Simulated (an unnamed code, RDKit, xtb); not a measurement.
# C4H8BFS: ranking a sample of isomers

Which of a sample of isomers of C4H8BFS is the most stable in the gas at 298.15 K, and what are its properties? The sample is small against all isomers, and the most stable one of this formula need not be in it.

The funnel: GFN2-xTB relaxations, single points with a density functional, relaxations at r2SCAN-D4/def2-SVP, harmonic vibrations (at GFN2-xTB), and a last energy at a higher level. All values are calculated.

1 further run of the same task is left out (set aside as unsound or not needed).

## Step 1: Drawing up candidates

Isomers were taken from a list of plausible structures; this is a sample, not all of them. That gives 14 candidates.

```csv
label,SMILES,spin
c031,CB/C=C(/F)SC,singlet
c189,B[C@@H]1C[C@]1(F)SC,singlet
c336,B[C@@H]1CSC[C@H]1F,singlet
c358,FCSBC1CC1,singlet
c363,CB/C=C/SCF,singlet
c378,[BH3-][S@+](C)[C@@H](F)C#C,singlet
c438,F[C@@H]1CCCBS1,singlet
c617,C=C(C)B(F)SC,singlet
c636,C#C[BH2-][S@+](C)CF,singlet
c651,F[C@@H]1CBCSC1,singlet
c909,BS[C@@H]1CC[C@@H]1F,singlet
c927,CB/C=C\SCF,singlet
c974,FB[C@@H]1CCSC1,singlet
c975,BS[C@@H]1CC[C@H]1F,singlet
```

Candidates are built by distance geometry, with a force field where one applies, in up to four conformers (letters a to d).

## Step 2: First filter: tight binding

All 36 starts are relaxed the same way. One of them, c438a (taken from a list of plausible isomers, embedded by distance geometry and UFF), in full:

start.xyz reads:

```xyz
15
c438a
C     -1.813128    -0.278801     2.403753
C     -1.839509     0.117590     0.924116
C     -0.889688    -0.656096    -0.034270
C      0.465260    -0.958272     0.551430
B      0.310018    -1.811471     1.897998
F     -3.015083    -0.029677     3.007854
S     -1.435004    -2.099139     2.594318
H     -1.016627     0.344808     2.968003
H     -1.550732     1.251361     0.888491
H     -2.836666     0.040706     0.559186
H     -0.811361    -0.062929    -0.951989
H     -1.447152    -1.587044    -0.326216
H      1.084255    -1.503891    -0.183624
H      0.984216    -0.011041     0.827254
H      1.260640    -1.932215     2.639716
```

On the command line:

```console
$ xtb start.xyz --gfn 2 --opt
```

The program printed, shortened:

```text
* xtb version 6.7.1
[...]
          :  # basis functions                  42          :
[...]
          :  # electrons                        40          :
[...]
          :  Hamiltonian                  GFN2-xTB          :
[...]
          :  net charge                          0          :
          :  unpaired electrons                  0          :
[...]
   *** convergence criteria satisfied after 13 iterations ***
[...]
   *** GEOMETRY OPTIMIZATION CONVERGED AFTER 45 ITERATIONS ***
[...]
   *** convergence criteria satisfied after 3 iterations ***
[...]
         ::                     SUMMARY                     ::
         :::::::::::::::::::::::::::::::::::::::::::::::::::::
         :: total energy             -21.876464343912 Eh    ::
         :: gradient norm              0.000713664904 Eh/a0 ::
         :: HOMO-LUMO gap              4.156561567659 eV    ::
         ::.................................................::
         :: SCC energy               -22.082468429070 Eh    ::
         :: -> isotropic ES            0.038285211281 Eh    ::
         :: -> anisotropic ES          0.001897076142 Eh    ::
         :: -> anisotropic XC          0.002845937106 Eh    ::
         :: -> dispersion             -0.010766581019 Eh    ::
         :: repulsion energy           0.206004085158 Eh    ::
         :: add. restraining           0.000000000000 Eh    ::
         :: total charge               0.000000000000 e     ::
         :::::::::::::::::::::::::::::::::::::::::::::::::::::
[...]
        20        2.0000           -0.3977625             -10.8237 (HOMO)
        21                         -0.2450116              -6.6671 (LUMO)
[...]
     #   Z          covCN         q      C6AA      α(0)
     1   6          3.651     0.180    18.001     6.093
     2   6          3.835    -0.068    21.782     6.640
     3   6          3.799    -0.059    21.637     6.623
     4   6          3.729    -0.144    23.384     6.903
     5   5          2.740     0.260    17.509     7.006
     6   9          0.806    -0.236    11.613     4.026
     7  16          1.932    -0.172   148.315    20.497
     8   1          0.924     0.052     2.299     2.371
     9   1          0.924     0.057     2.240     2.340
    10   1          0.924     0.054     2.275     2.359
    11   1          0.924     0.036     2.505     2.475
    12   1          0.924     0.042     2.419     2.432
    13   1          0.924     0.037     2.490     2.467
    14   1          0.924     0.046     2.376     2.410
[...]
     #   Z sym  total        # sym  WBO       # sym  WBO       # sym  WBO
 ---------------------------------------------------------------------------
     1   6      3.898 --     2      0.997     8      0.960     6      0.951
                             7      0.950
     2   6      3.992 --     3      1.006     1      0.997    10      0.975
                             9      0.967
     3   6      3.995 --     2      1.006     4      0.993    11      0.981
                            12      0.979
     4   6      3.975 --     5      1.035     3      0.993    13      0.975
                            14      0.943
     5   5      3.392 --     7      1.300     4      1.035    15      0.973
     6   9      1.037 --     1      0.951
     7  16      2.355 --     5      1.300     1      0.950
     8   1      0.997 --     1      0.960
     9   1      0.997 --     2      0.967
[...]
molecular dipole:
                 x           y           z       tot (Debye)
 q only:        0.596       0.013      -0.889
   full:        0.703       0.289      -1.199       3.608
molecular quadrupole (traceless):
[...]
          | TOTAL ENERGY              -21.876464343912 Eh   |
          | GRADIENT NORM               0.000713664904 Eh/α |
          | HOMO-LUMO GAP               4.156561567659 eV   |
           -------------------------------------------------
[...]
```

## Step 3: What the search left

36 of the 36 relaxations converged; 2 ended on a minimum already found. 34 distinct structures remain, the lowest 22 here:

```csv
label,start,SMILES after,spin,energy (kcal/mol),note
c974b,drawn,FB[C@@H]1CCSC1,singlet,0.0,
c974a,drawn,FB[C@@H]1CCSC1,singlet,0.1,
c974d,drawn,FB[C@@H]1CCSC1,singlet,0.2,
c974c,drawn,FB[C@@H]1CCSC1,singlet,1.1,
c617a,drawn,C=C(C)B(F)SC,singlet,10.0,
c617b,drawn,C=C(C)B(F)SC,singlet,10.3,
c438a,drawn,F[C@@H]1CCCBS1,singlet,16.3,
c975b,drawn,BS[C@@H]1CC[C@H]1F,singlet,23.7,
c975a,drawn,BS[C@@H]1CC[C@H]1F,singlet,23.8,
c909a,drawn,BS[C@@H]1CC[C@@H]1F,singlet,26.0,
c909b,drawn,BS[C@@H]1CC[C@@H]1F,singlet,26.2,
c651a,drawn,F[C@@H]1C[B@H-]2C[S@@+]2C1,singlet,31.5,bonds changed
c336a,drawn,B[C@@H]1CSC[C@H]1F,singlet,35.5,
c336c,drawn,B[C@@H]1CSC[C@H]1F,singlet,35.6,
c358b,drawn,FCSBC1CC1,singlet,39.2,
c358c,drawn,FCSBC1CC1,singlet,40.6,
c358a,drawn,FCSBC1CC1,singlet,40.8,
c189b,drawn,B[C@@H]1C[C@]1(F)SC,singlet,56.1,
c031a,drawn,CB/C=C(/F)SC,singlet,56.7,
c031b,drawn,CB/C=C(/F)SC,singlet,57.0,
c363c,drawn,CB/C=C/SCF,singlet,62.0,
c363b,drawn,CB/C=C/SCF,singlet,62.1,
```

## Step 4: Second filter: single points

A choice of the minima (the low ones first, few conformers of a pattern, up to a cap) and the lowest that fell apart get a single point at r2SCAN-D4/def2-SVP on the tight-binding geometry, and one at HF/STO-3G for comparison. The lowest singlets are also tried as triplets at the same geometry (label ending in t). Within 30 kcal/mol but not screened, among others: c974d, c974c. The first, c974b:

input.yaml reads:

```yaml
crystal:
  periodic: [false, false, false]
  atoms:
    - {symbol: C, position_ang: [-0.535581, 0.477517, -0.743234]}
    - {symbol: C, position_ang: [-1.946495, 0.053531, -0.312162]}
    - {symbol: C, position_ang: [-1.862800, -0.277143, 1.168523]}
    - {symbol: C, position_ang: [-0.104858, 1.526370, 0.278914]}
    - {symbol: B, position_ang: [-0.383188, 0.915490, -2.258893]}
    - {symbol: F, position_ang: [-1.179131, 0.380574, -3.155978]}
    - {symbol: S, position_ang: [-0.726373, 0.956109, 1.905410]}
    - {symbol: H, position_ang: [0.422692, 1.673054, -2.653375]}
    - {symbol: H, position_ang: [0.116345, -0.399208, -0.605710]}
    - {symbol: H, position_ang: [-2.300831, -0.804168, -0.883876]}
    - {symbol: H, position_ang: [-2.638280, 0.883849, -0.468341]}
    - {symbol: H, position_ang: [-2.821197, -0.207831, 1.678454]}
    - {symbol: H, position_ang: [-1.433956, -1.265541, 1.338177]}
    - {symbol: H, position_ang: [0.974680, 1.640780, 0.344098]}
    - {symbol: H, position_ang: [-0.557387, 2.496892, 0.073524]}
basis:
  gaussian:
    orbitals: def2-SVP
hamiltonian:
  xc: r2scan
  dispersion: d4
scf:
  lower_state_search: "off"
```

On the command line:

```console
$ dft run input.yaml --threads 4 --pin off --max-ram 7830MiB --events-out events.jsonl --progress --plain --runs-dir runs
```

The program printed, shortened:

```text
Warning: RAYON_NUM_THREADS=4 ignored (pool sized by the plan → 4); use --threads N
Functional definition: r2SCAN
  name "r2SCAN"
[...]
1603 factors; their error is unknown
[...]
mean field -18494.35936515 eV, -679.6551707421 hartree, gradient 4.1e-6 eV, S^2 0.000000; 0 other end points of the search recorded, 0 dependent functions left out
reference -18494.35937587 eV, -679.6551711363 hartree; 31, 31 occupied and 111, 111 virtual orbitals, 1603 factors
Total energy: -18494.45670209 eV, -679.6587478089 hartree
Checks for a lower state left out: stability, starts, cluster_reference, orbital_swaps, neighbouring_geometries, increment
```

It took 2 s on 4 threads of Arm Neoverse V1, shared host; peak memory 0.19 GiB.

Relative energies in kcal/mol, each column from its lowest structure that stays in one piece:

| label | SMILES | spin | GFN2-xTB | HF/STO-3G | r2SCAN-D4/def2-SVP |
| --- | --- | --- | --- | --- | --- |
| c617a | C=C(C)B(F)SC | singlet | 10.0 | 13.6 | 0.0 |
| c617b | C=C(C)B(F)SC | singlet | 10.3 | 14.0 | 1.2 |
| c974b | FB[C@@H]1CCSC1 | singlet | 0.0 | 0.0 | 16.5 |
| c974a | FB[C@@H]1CCSC1 | singlet | 0.1 | 0.1 | 16.7 |
| c438a | F[C@@H]1CCCBS1 | singlet | 16.3 | 17.9 | 33.5 |
| c975b | BS[C@@H]1CC[C@H]1F | singlet | 23.7 | 47.1 | 62.4 |
| c975a | BS[C@@H]1CC[C@H]1F | singlet | 23.8 | 46.8 | 62.4 |
| c909a | BS[C@@H]1CC[C@@H]1F | singlet | 26.0 | 47.2 | 62.9 |
| c909b | BS[C@@H]1CC[C@@H]1F | singlet | 26.2 | 47.8 | 63.7 |
| c617at | C=C(C)B(F)SC | triplet | – | – | 81.7 |
| c974bt | FB[C@@H]1CCSC1 | triplet | – | – | 123.6 |

Measured from c617a, GFN2-xTB misplaces c975b by 49 kcal/mol against r2SCAN-D4/def2-SVP, so minima dropped on its energies alone could hide the lowest isomer.

## Step 5: Relaxing the best candidates

3 candidates are relaxed at r2SCAN-D4/def2-SVP (chosen among the lowest in one piece, one conformer a pattern). The first, c617a:

input.yaml reads:

```yaml
crystal:
  periodic: [false, false, false]
  atoms:
    - {symbol: C, position_ang: [0.591263, 1.353378, 0.892885]}
    - {symbol: C, position_ang: [0.089889, 0.375960, 0.134117]}
    - {symbol: C, position_ang: [-1.338508, -0.064726, 0.293913]}
    - {symbol: C, position_ang: [1.843003, -2.082366, -2.945001]}
    - {symbol: B, position_ang: [0.979973, -0.332827, -0.931733]}
    - {symbol: F, position_ang: [2.236759, 0.064982, -1.130390]}
    - {symbol: S, position_ang: [0.380310, -1.701364, -1.919062]}
    - {symbol: H, position_ang: [0.002794, 1.859478, 1.642173]}
    - {symbol: H, position_ang: [1.612945, 1.677642, 0.786825]}
    - {symbol: H, position_ang: [-1.841365, 0.504519, 1.071441]}
    - {symbol: H, position_ang: [-1.375479, -1.123476, 0.544726]}
    - {symbol: H, position_ang: [-1.874447, 0.062597, -0.645154]}
    - {symbol: H, position_ang: [1.614306, -2.986458, -3.498891]}
    - {symbol: H, position_ang: [2.703367, -2.237929, -2.302379]}
    - {symbol: H, position_ang: [2.025450, -1.257410, -3.626556]}
basis:
  gaussian:
    orbitals: def2-SVP
scf:
  lower_state_search: "off"
hamiltonian:
  xc: r2scan
  dispersion: d4
relax:
  f_tol: 0.006
```

On the command line:

```console
$ dft run input.yaml --threads 4 --pin off --max-ram 7830MiB --events-out events.jsonl --progress --plain --runs-dir runs
```

The program printed, shortened:

```text
Warning: RAYON_NUM_THREADS=4 ignored (pool sized by the plan → 4); use --threads N
[...]
[... 2 set-up lines as earlier in the session ...]
[...]
1603 factors; their error is unknown
[...]
mean field -18495.08124476 eV, -679.6816993285 hartree, gradient 6.2e-6 eV, S^2 0.000000; 0 other end points of the search recorded, 0 dependent functions left out
[...]
reference -18495.08125611 eV, -679.6816997456 hartree; 31, 31 occupied and 111, 111 virtual orbitals, 1603 factors
relax step   1: F+E_penalty+E_count = -18495.17269526 eV  Δ(F+E_penalty+E_count) = +0.000e0 eV  max|allowed force component| = 6.588e-1 eV/Å  Δτ_max = 0.0000 Å  (19 SCF iters, accepted)
[...]
relax step   4: F+E_penalty+E_count = -18495.22958116 eV  Δ(F+E_penalty+E_count) = +3.575e-4 eV  max|allowed force component| = 1.219e-1 eV/Å  Δτ_max = 0.0228 Å  (20 SCF iters, rejected (line search))
[...]
Atom 6 at     0.376142    -1.671626    -1.931586 Å, force     0.000684    -0.002013    -0.001544 eV/Å
Atom 7 at     0.012315     1.917353     1.620843 Å, force    -0.000529     0.000977    -0.001438 eV/Å
Atom 8 at     1.635113     1.703293     0.718983 Å, force    -0.000116     0.001097    -0.000102 eV/Å
Atom 9 at    -1.876615     0.489055     1.085158 Å, force     0.001074     0.000047    -0.000605 eV/Å
Atom 10 at    -1.384758    -1.155646     0.592018 Å, force     0.000522    -0.000162     0.000557 eV/Å
Atom 11 at    -1.911666    -0.001792    -0.631849 Å, force    -0.000076     0.000681     0.000529 eV/Å
Atom 12 at     1.555991    -2.913958    -3.599501 Å, force     0.003107     0.003421     0.001821 eV/Å
Atom 13 at     2.678401    -2.386121    -2.305007 Å, force    -0.002481     0.000630    -0.003664 eV/Å
Atom 14 at     2.139161    -1.219335    -3.556272 Å, force    -0.001569    -0.003196     0.002613 eV/Å
Dipole moment:     0.038661    -0.050507    -0.063783 e Å
Checks for a lower state left out: stability, starts, cluster_reference, orbital_swaps, neighbouring_geometries, increment
```

It took 33 s on 4 threads of Arm Neoverse V1, shared host; peak memory 0.2 GiB.

Energy change by step (eV): 0.0000, -0.0529, -0.0572, -0.0569, -0.0583, -0.0584, -0.0585, -0.0586, -0.0586, -0.0587, -0.0587, -0.0587, -0.0587, -0.0587, -0.0587.

After the run. Bond lengths: C1–C2 1.349 Å, C2–C3 1.505 Å, C2–B5 1.558 Å, B5–F6 1.341 Å, C4–S7 1.825 Å, B5–S7 1.804 Å, C1–H8 1.098 Å, C1–H9 1.095 Å, C3–H10 1.101 Å, C3–H11 1.103 Å, C3–H12 1.103 Å, C4–H13 1.098 Å, C4–H14 1.098 Å, C4–H15 1.098 Å. Some angles: C1–C2–C3 122.2°, C1–C2–B5 117.7°, C3–C2–B5 120.1°, C2–B5–F6 120.8°, C2–B5–S7 120.6°, F6–B5–S7 118.6°, C4–S7–B5 101.9°, C2–C1–H8 122.0°, C2–C1–H9 121.1°, C2–C3–H10 112.0°.

## Step 6: Ranking at r2SCAN-D4/def2-SVP

```
label     spin  r2SCAN-D4/def2-SVP (kcal/mol)  r2SCAN-D4/def2-SVP, relaxed (kcal/mol)  time
c617a  singlet                            0.0                                     0.0  33 s
c974b  singlet                           16.5                                    16.3  45 s
c438a  singlet                           33.5                                    29.0  48 s
```

c617a: Bond lengths: C1–C2 1.349 Å, C2–C3 1.505 Å, C2–B5 1.558 Å, B5–F6 1.341 Å, C4–S7 1.825 Å, B5–S7 1.804 Å, C1–H8 1.098 Å, C1–H9 1.095 Å, C3–H10 1.101 Å, C3–H11 1.103 Å, C3–H12 1.103 Å, C4–H13 1.098 Å, C4–H14 1.098 Å, C4–H15 1.098 Å. Some angles: C1–C2–C3 122.2°, C1–C2–B5 117.7°, C3–C2–B5 120.1°, C2–B5–F6 120.8°, C2–B5–S7 120.6°, F6–B5–S7 118.6°, C4–S7–B5 101.9°, C2–C1–H8 122.0°, C2–C1–H9 121.1°, C2–C3–H10 112.0°.

c974b: Bond lengths: C1–C2 1.532 Å, C2–C3 1.527 Å, C1–C4 1.538 Å, C1–B5 1.567 Å, B5–F6 1.329 Å, C3–S7 1.842 Å, C4–S7 1.844 Å, B5–H8 1.213 Å, C1–H9 1.113 Å, C2–H10 1.103 Å, C2–H11 1.104 Å, C3–H12 1.101 Å, C3–H13 1.103 Å, C4–H14 1.100 Å, C4–H15 1.104 Å. Some angles: C1–C2–C3 106.7°, C2–C1–C4 106.3°, C2–C1–B5 117.0°, C4–C1–B5 112.5°, C2–C3–S7 106.2°, C1–C4–S7 106.5°, C1–B5–F6 119.9°, C3–S7–C4 93.8°, C1–C2–H10 112.2°, C1–C2–H11 109.6°.

c438a: Bond lengths: C1–C2 1.512 Å, C2–C3 1.528 Å, C3–C4 1.532 Å, C4–B5 1.566 Å, C1–F6 1.376 Å, C1–S7 1.854 Å, B5–S7 1.779 Å, C1–H8 1.105 Å, C2–H9 1.104 Å, C2–H10 1.105 Å, C3–H11 1.106 Å, C3–H12 1.103 Å, C4–H13 1.111 Å, C4–H14 1.105 Å, B5–H15 1.208 Å. Some angles: C1–C2–C3 113.2°, C2–C1–F6 109.6°, C2–C1–S7 114.3°, F6–C1–S7 106.7°, C2–C3–C4 112.5°, C3–C4–B5 116.6°, C4–B5–S7 124.1°, C1–S7–B5 104.4°, C1–C2–H9 106.5°, C1–C2–H10 108.0°.

## Step 7: Are they minima? Harmonic frequencies

The lowest few in one piece go on as finalists. In this search the thermal terms come from GFN2-xTB at its own nearest minimum. The first, c617a:

start.xyz reads:

```xyz
15
c617a
C      0.598038     1.382225     0.862417
C      0.074091     0.373127     0.135888
C     -1.347115    -0.088984     0.312198
C      1.839174    -2.080271    -2.943930
B      0.996274    -0.317122    -0.913417
F      2.265713     0.081800    -1.079028
S      0.376142    -1.671626    -1.931586
H      0.012315     1.917353     1.620843
H      1.635113     1.703293     0.718983
H     -1.876615     0.489055     1.085158
H     -1.384758    -1.155646     0.592018
H     -1.911666    -0.001792    -0.631849
H      1.555991    -2.913958    -3.599501
H      2.678401    -2.386121    -2.305007
H      2.139161    -1.219335    -3.556272
```

On the command line:

```console
$ xtb start.xyz --gfn 2 --ohess tight
```

The program printed, shortened:

```text
* xtb version 6.7.1
[...]
          :  # basis functions                  42          :
[...]
          :  # electrons                        40          :
[...]
          :  Hamiltonian                  GFN2-xTB          :
[...]
          :  net charge                          0          :
          :  unpaired electrons                  0          :
[...]
   *** convergence criteria satisfied after 12 iterations ***
[...]
   *** GEOMETRY OPTIMIZATION CONVERGED AFTER 7 ITERATIONS ***
[...]
   *** convergence criteria satisfied after 3 iterations ***
[...]
         ::                     SUMMARY                     ::
         :::::::::::::::::::::::::::::::::::::::::::::::::::::
         :: total energy             -21.886574272958 Eh    ::
         :: gradient norm              0.000282844591 Eh/a0 ::
         :: HOMO-LUMO gap              3.316909974543 eV    ::
         ::.................................................::
         :: SCC energy               -22.135986804398 Eh    ::
         :: -> isotropic ES            0.043498929762 Eh    ::
         :: -> anisotropic ES          0.001927432311 Eh    ::
         :: -> anisotropic XC          0.009116864870 Eh    ::
         :: -> dispersion             -0.009424864441 Eh    ::
         :: repulsion energy           0.249412531441 Eh    ::
         :: add. restraining           0.000000000000 Eh    ::
         :: total charge              -0.000000000000 e     ::
         :::::::::::::::::::::::::::::::::::::::::::::::::::::
[...]
        20        2.0000           -0.3845517             -10.4642 (HOMO)
        21                         -0.2626573              -7.1473 (LUMO)
[...]
molecular dipole:
                 x           y           z       tot (Debye)
 q only:       -0.228      -0.147      -0.041
   full:        0.178       0.036      -0.042       0.475
molecular quadrupole (traceless):
[...]
          | TOTAL ENERGY              -21.886574272962 Eh   |
          | TOTAL ENTHALPY            -21.762313326876 Eh   |
          | TOTAL FREE ENERGY         -21.808171629092 Eh   |
          | GRADIENT NORM               0.000282649968 Eh/α |
[...]
```

## Step 8: Thermal terms of the finalists

As xtb prints them, at 298.15 K, with its own treatment of low modes:

```
label          SMILES     spin  lowest mode (cm⁻¹)  zero-point (kcal/mol)  G − E (kcal/mol)
c617a    C=C(C)B(F)SC  singlet                  40                   71.3              49.2
c974b  FB[C@@H]1CCSC1  singlet                  38                   72.7              52.1
c438a  F[C@@H]1CCCBS1  singlet                  80                   73.2              53.4
```

## Step 9: Energies at the top level

Each finalist gets a single point at CCSD(T)/def2-SVP + MP2/def2-TZVPP - MP2/def2-SVP.

c617a, CCSD(T)/def2-SVP:

input.yaml reads:

```yaml
crystal:
  periodic: [false, false, false]
  atoms:
    - {symbol: C, position_ang: [0.598038, 1.382225, 0.862417]}
    - {symbol: C, position_ang: [0.074091, 0.373127, 0.135888]}
    - {symbol: C, position_ang: [-1.347115, -0.088984, 0.312198]}
    - {symbol: C, position_ang: [1.839174, -2.080271, -2.943930]}
    - {symbol: B, position_ang: [0.996274, -0.317122, -0.913417]}
    - {symbol: F, position_ang: [2.265713, 0.081800, -1.079028]}
    - {symbol: S, position_ang: [0.376142, -1.671626, -1.931586]}
    - {symbol: H, position_ang: [0.012315, 1.917353, 1.620843]}
    - {symbol: H, position_ang: [1.635113, 1.703293, 0.718983]}
    - {symbol: H, position_ang: [-1.876615, 0.489055, 1.085158]}
    - {symbol: H, position_ang: [-1.384758, -1.155646, 0.592018]}
    - {symbol: H, position_ang: [-1.911666, -0.001792, -0.631849]}
    - {symbol: H, position_ang: [1.555991, -2.913958, -3.599501]}
    - {symbol: H, position_ang: [2.678401, -2.386121, -2.305007]}
    - {symbol: H, position_ang: [2.139161, -1.219335, -3.556272]}
basis:
  gaussian:
    orbitals: def2-SVP
correlation:
  method: ccsd_t
  frozen_orbitals: {B: 1, C: 1, S: 5, H: 0, F: 1}
```

On the command line:

```console
$ dft run input.yaml --threads 4 --pin off --max-ram 7830MiB --events-out events.jsonl --progress --plain --runs-dir runs
```

The program printed, shortened:

```text
Warning: RAYON_NUM_THREADS=4 ignored (pool sized by the plan → 4); use --threads N
Functional definition: HF
  name "HF"
[...]
1432 factors; integrals over basis functions are off by at most 1.2e-3 eV
[...]
mean field -18436.44974356 eV, -677.5270314012 hartree, gradient 1.8e-6 eV, S^2 0.000000; 0 other end points of the search recorded, 0 dependent functions left out; unrestricted orbitals would lower it
11 core orbitals not correlated: weight in the atoms' cores, before any rotation towards them, 1.000 or more for the frozen orbitals, at most 0.000 for the correlated occupied ones
reference -18436.44974356 eV, -677.5270314012 hartree; 20, 20 occupied and 111, 111 virtual orbitals, 1432 factors
second order -25.76698408 eV of doubles, -0.00000000 eV of singles
cycle   1  -26.79557851 eV  change    -1.0e0 eV  update   1.2e-1
[...]
cycle   9  -27.64160337 eV  change   -1.5e-5 eV  update   3.8e-5
perturbative correction -0.87608999 eV, -0.0321957132 hartree
Total energy: -18464.96743692 eV, -678.5750373022 hartree
```

Wall time 29 s (4 threads of Arm Neoverse V1, shared host); peak memory 1.2 GiB.

(Part 1 of 2 ends here.)
